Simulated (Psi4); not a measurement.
**GeH4S (Ge(SH)H3): MP2/def2-SVPD**

Aim: the energy change on altering one bond length of GeH4S (Ge(SH)H3) at MP2/def2-SVPD, from 2 runs. 

The results are computed with Psi4 1.11.

1 further run of the same task is left out (set aside as unsound or not needed).

### 1 The system as given

GeH4S has 6 atoms, charge 0, and is taken as a singlet. SMILES: `[H][Ge]([H])([H])[SH]`. The shape comes from GFN2-xTB, which is rough for such elements, and wasn't checked as a minimum.

Bond lengths: Ge1–S2 2.194 Å, S2–H3 1.327 Å, Ge1–H4 1.492 Å, Ge1–H5 1.501 Å, Ge1–H6 1.501 Å. Angles: Ge1–S2–H3 94.3°, S2–Ge1–H4 107.2°, S2–Ge1–H5 110.9°, S2–Ge1–H6 110.5°, H4–Ge1–H5 109.9°, H4–Ge1–H6 109.6°, H5–Ge1–H6 108.7°.

### 2 A single-point energy at MP2/def2-SVPD

geh4s.py reads:

```python
import psi4

psi4.set_memory('1600 MB')
psi4.set_num_threads(1)
psi4.set_output_file('psi4.out', False)

m = psi4.geometry("""
0 1
Ge     0.201110    -0.010780    -0.503070
S      0.260440     0.021500     1.690160
H     -1.059390     0.053950     1.826060
H      1.614000    -0.023310    -0.982370
H     -0.508420     1.199120    -1.038330
H     -0.507750    -1.240490    -0.992450
symmetry c1
no_reorient
no_com
""")

options = {'basis': 'def2-SVPD', 'puream': True, 'e_convergence': 1e-09, 'd_convergence': 1e-08, 'scf_type': 'pk', 'num_frozen_docc': 14, 'mp2_type': 'conv'}
psi4.set_options(options)

E, wfn = psi4.energy('mp2', molecule=m, return_wfn=True)
print(f'mp2 energy: {E:.10f} Eh')
```

The run is started by

```console
$ python geh4s.py
```

psi4.out:

```text
[...]
  Running in c1 symmetry.
[...]
  Nuclear repulsion =  179.626303446246197
[...]
  Multiplicity = 1
[...]
  Nalpha       = 26
  Nbeta        = 26
[...]
    Number of basis functions: 97
[...]
   @RHF iter   1: -2473.73645589863509   -2.85931e+00   2.20673e-02 ADIIS/DIIS
[...]
   @RHF iter  11: -2474.85737087436792   -2.81943e-11   7.64188e-09 DIIS
[...]
    Orbital Energies [Eh]
    ---------------------
    Doubly Occupied:
       1A   -405.218389     2A    -91.925530     3A    -52.144770
       4A    -46.246468     5A    -46.245784     6A    -46.245713
       7A     -8.959202     8A     -7.201414     9A     -6.646972
      10A     -6.646170    11A     -6.643975    12A     -5.180923
      13A     -5.178839    14A     -5.178429    15A     -1.655171
      16A     -1.653819    17A     -1.653573    18A     -1.649074
      19A     -1.648851    20A     -0.971584    21A     -0.732710
      22A     -0.557395    23A     -0.498145    24A     -0.484933
      25A     -0.443914    26A     -0.375087
[...]
  @RHF Final Energy: -2474.85737087436792
   => Energetics <=
    Nuclear Repulsion Energy =            179.6263034462461974
    One-Electron Energy =               -3804.9936831696750232
    Two-Electron Energy =                1150.5100088490607959
    Total Energy =                      -2474.8573708743679163
[...]
 Multipole Moments:
 ------------------------------------------------------------------------------------
     Multipole            Electronic (a.u.)      Nuclear  (a.u.)        Total (a.u.)
 ------------------------------------------------------------------------------------
 L = 1.  Multiply by 2.5417464519 to convert [e a0] to [Debye]
 Dipole X            :        -19.4813049           19.1637126           -0.3175923
 Dipole Y            :          0.0265800           -0.0220909            0.0044891
 Dipole Z            :        -18.8777184           18.4384924           -0.4392260
 Magnitude           :                                                    0.5420373
[...]
	SCS-MP2 Total Energy (a.u.)        : -2475.23445888658762
	SOS-MP2 Total Energy (a.u.)        : -2475.20044703062331
	SCSN-MP2 Total Energy (a.u.)       : -2475.03695347385747
[...]
	SOS-PI-MP2 Total Energy (a.u.)     : -2475.25762638999959
[...]
	MP2 Total Energy (a.u.)            : -2475.24530323913950
[...]
```

The script printed:

```text
mp2 energy: -2475.2453032391 Eh
```

Run time: 4.5 s. Hardware: 1 thread of Intel Xeon 6975P-C (Granite Rapids), shared host; peak memory 0.55 GiB.

### 3 The distorted shape at the same level

input.dat reads:

```
memory 1600 mb

molecule m {
  0 1
  Ge     0.768200     0.972991    -0.111565
  S      0.827530     1.005271     2.081665
  H     -0.492300     1.037721     2.217565
  H      2.181090     0.960461    -0.590865
  H      0.058670     2.182891    -0.646825
  H     -0.507750    -1.240490    -0.992450
  symmetry c1
}

set puream true
set e_convergence 1e-09
set d_convergence 1e-08
set scf_type pk
set num_frozen_docc 14
set mp2_type conv

energy_value, wavefunction = energy('mp2/def2-SVPD', return_wfn=True)
print_variables()
```

The run is started by

```console
$ psi4 input.dat output.dat -n 1
```

output.dat:

```text
[...]
  Running in c1 symmetry.
[...]
  Nuclear repulsion =  173.783827582893679
[...]
  Multiplicity = 1
[...]
  Nalpha       = 26
  Nbeta        = 26
[...]
    Number of basis functions: 97
[...]
   @RHF iter   1: -2473.34691132042053   -2.86883e+00   2.24611e-02 ADIIS/DIIS
[...]
   @RHF iter  12: -2474.73042080474897   -1.63709e-11   9.37673e-09 DIIS
[...]
    Orbital Energies [Eh]
    ---------------------
    Doubly Occupied:
       1A   -405.268395     2A    -91.952275     3A    -52.192764
       4A    -46.295037     5A    -46.293819     6A    -46.293220
       7A     -8.985395     8A     -7.248234     9A     -6.672998
      10A     -6.672254    11A     -6.670067    12A     -5.227361
      13A     -5.225625    14A     -5.224065    15A     -1.701565
      16A     -1.700182    17A     -1.698512    18A     -1.695990
      19A     -1.694418    20A     -0.993185    21A     -0.730253
      22A     -0.574386    23A     -0.512018    24A     -0.473232
      25A     -0.414063    26A     -0.327057
[...]
  @RHF Final Energy: -2474.73042080474897
   => Energetics <=
    Nuclear Repulsion Energy =            173.7838275828936787
    One-Electron Energy =               -3791.5557495608463796
    Two-Electron Energy =                1143.0415011732036419
    Total Energy =                      -2474.7304208047489738
[...]
 Multipole Moments:
 ------------------------------------------------------------------------------------
     Multipole            Electronic (a.u.)      Nuclear  (a.u.)        Total (a.u.)
 ------------------------------------------------------------------------------------
 L = 1.  Multiply by 2.5417464519 to convert [e a0] to [Debye]
 Dipole X            :          1.8761965           -1.7143811            0.1618154
 Dipole Y            :          1.7580562           -0.8873094            0.8707468
 Dipole Z            :         -3.9281824            4.0576570            0.1294746
 Magnitude           :                                                    0.8950686
[...]
	SCS-MP2 Total Energy (a.u.)        : -2475.11932326220813
	SOS-MP2 Total Energy (a.u.)        : -2475.08557806941917
	SCSN-MP2 Total Energy (a.u.)       : -2474.90859542267663
[...]
	SOS-PI-MP2 Total Energy (a.u.)     : -2475.14477094686436
[...]
	MP2 Total Energy (a.u.)            : -2475.12762077034267
[...]
```

It took 4.5 s on 1 thread of Intel Xeon 6975P-C (Granite Rapids), shared host; peak memory 0.55 GiB.

### 4 Outcome

At MP2/def2-SVPD, 14 core orbitals frozen:

```
                                                          quantity           value
                                         first shape: total energy  -2475.24530 Eh
                  first shape: HOMO energy (Hartree–Fock orbitals)       -10.21 eV
                  first shape: LUMO energy (Hartree–Fock orbitals)         1.96 eV
                first shape: HOMO–LUMO gap (Hartree–Fock orbitals)        12.16 eV
         first shape: correlation energy (14 core orbitals frozen)      -387.9 mEh
                                     distorted shape: total energy  -2475.12762 Eh
              distorted shape: HOMO energy (Hartree–Fock orbitals)        -8.90 eV
              distorted shape: LUMO energy (Hartree–Fock orbitals)         0.12 eV
            distorted shape: HOMO–LUMO gap (Hartree–Fock orbitals)         9.02 eV
     distorted shape: correlation energy (14 core orbitals frozen)      -397.2 mEh
energy change with the Ge1–H6 bond stretched from 1.501 to 2.702 Å        3.202 eV
```

What this shows: One bond (distorted shape) is far stretched, which a spin-restricted single reference describes badly; perturbation theory on it can break down and give far too much correlation. With the Ge1–H6 bond stretched from 1.501 to 2.702 Å the energy rises by 3.20 eV (309 kJ/mol). The first shape isn't relaxed at this level, so the change isn't measured from a minimum. A restricted reference can't describe the breaking bond well at this length.
